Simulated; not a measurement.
# BF₃H₅N (built from SMILES F.FBF.N): search for a transition state

Aim: find the saddle point of a ligand exchange through a proton shuttle that is to form B1–N6, H5–F8, H2–H7 and break B1–H2, H5–N6, H7–F8, prove it by its vibrations, and relax downhill on both sides to see what it joins.

The runs use an electronic-structure code, Gaussian basis; PBE0-D4, def2-SVP first, then def2-TZVP.

190 further runs of the same task are left out: 190 set aside as unsound or not needed.

### Step 1. Where the work starts

The guess: 10 atoms, charge 0, spin multiplicity 1.

Atoms are counted from 1 here; the program's logs count them from 0.

Bond lengths: B1–F3 1.336 Å, B1–F4 1.336 Å, B1–N6 1.530 Å, H5–N6 1.192 Å, N6–H9 1.016 Å, N6–H10 1.016 Å. Angles: F3–B1–F4 116.0°, F3–B1–N6 115.0°, F4–B1–N6 115.0°, B1–N6–H5 105.3°, B1–N6–H9 113.1°, B1–N6–H10 113.1°, H5–N6–H9 107.4°, H5–N6–H10 107.4°, H9–N6–H10 110.1°.

Geometry (Å):

```xyz
10

B    -0.62630   -0.17240   -0.71540
H     0.58900    0.66900   -1.16520
F    -0.53870   -1.26020   -1.48630
F    -1.65910    0.63900   -0.96120
H     0.70710    0.15070    0.96940
N    -0.32740   -0.40580    0.76660
H     1.30430    0.94690   -0.63610
F     1.76710    0.81170    0.84680
H    -0.19530   -1.38630    0.99750
H    -1.02070    0.00730    1.38370
```

Distances that are to change: B1–N6 1.53 Å, H5–F8 1.26 Å, H2–H7 0.93 Å, B1–H2 1.55 Å, H5–N6 1.19 Å, H7–F8 1.56 Å.

### Step 2. Relaxing the guess with the reacting distances held

Input file hold/in.yaml:

```yaml
crystal:
  periodic: [false, false, false]
  atoms:
    - {symbol: B, position_ang: [-0.626300, -0.172400, -0.715400]}
    - {symbol: H, position_ang: [0.589000, 0.669000, -1.165200]}
    - {symbol: F, position_ang: [-0.538700, -1.260200, -1.486300]}
    - {symbol: F, position_ang: [-1.659100, 0.639000, -0.961200]}
    - {symbol: H, position_ang: [0.707100, 0.150700, 0.969400]}
    - {symbol: N, position_ang: [-0.327400, -0.405800, 0.766600]}
    - {symbol: H, position_ang: [1.304300, 0.946900, -0.636100]}
    - {symbol: F, position_ang: [1.767100, 0.811700, 0.846800]}
    - {symbol: H, position_ang: [-0.195300, -1.386300, 0.997500]}
    - {symbol: H, position_ang: [-1.020700, 0.007300, 1.383700]}
basis:
  gaussian: {orbitals: def2-SVP}
hamiltonian: {xc: pbe0, dispersion: d4}
relax: {f_tol: 0.04, max_steps: 150, escape_saddle: false, constraints: [{distance: [0, 5]}, {distance: [4, 7]}, {distance: [1, 6]}, {distance: [0, 1]}, {distance: [4, 5]}, {distance: [6, 7]}]}
```

Launch:

```sh
> dft run in.yaml --threads 4 --pin off --events-out ev --progress --plain --max-ram 9574MiB
```

The runs that follow: A starting Hessian; Saddle search in the small basis; Saddle search in triple zeta; Checking the order of the point; Relaxing after a step of 0.30 Å one way along the mode; Relaxing after a step of 0.30 Å the other way along the mode.

What does the calculation give? Wanted: imaginary mode; barrier from the start side; barrier from the end side; energy of the step; pairs that change; zero-point energy at the saddle.

The runs gave:

| quantity | value |
| --- | --- |
| imaginary mode | 1129i cm⁻¹ |
| barrier from the start side | 97.5 kJ/mol |
| barrier from the end side | 99.2 kJ/mol |
| energy of the step | -1.7 kJ/mol |
| pairs that change | B1–N6 tightened, H2–H7 formed, H5–F8 formed, B1–H2 broken, H5–N6 broken, H7–F8 broken |
| zero-point energy at the saddle | 1.755 eV |

What this shows: One imaginary mode, 1129i cm⁻¹, makes this a first-order saddle. Going downhill both ways gives the intended start and end. At PBE0-D4/def2-TZVP the electronic barrier is 97.5 kJ/mol, about 39 kT at 298 K, and the step runs 1.7 kJ/mol downhill. With so stiff a mode tunnelling counts: Wigner's rough correction is a factor of 2.2 at 298 K. A step off the saddle overshot and began above it in energy, so the link to its end is likely but not proven. Lower complexes than these ends may exist.

Run times: 198 of the runs behind this (inputs of 2 to 10 atoms) needed 0.11 s to 3.7 min of wall time each (median 1.6 s), on 4 threads of Intel Xeon at 2.5 GHz. Of these: PBE0-D4/def2-SVP (5 runs, 10 atoms), 1.4 s to 3.6 min each; PBE0-D4/def2-TZVP relaxation (6 runs, 2 to 6 atoms), 0.35 to 13 s each; PBE0-D4/def2-TZVP vibrational analysis (9 runs, 2 to 10 atoms), 0.51 s to 3.7 min each; PBE0-D4/def2-TZVP (2 runs, 10 atoms), 62 s to 1.7 min each. The times give a sense of scale, and aren't a controlled comparison. The hosts were shared, and the program was a development build.
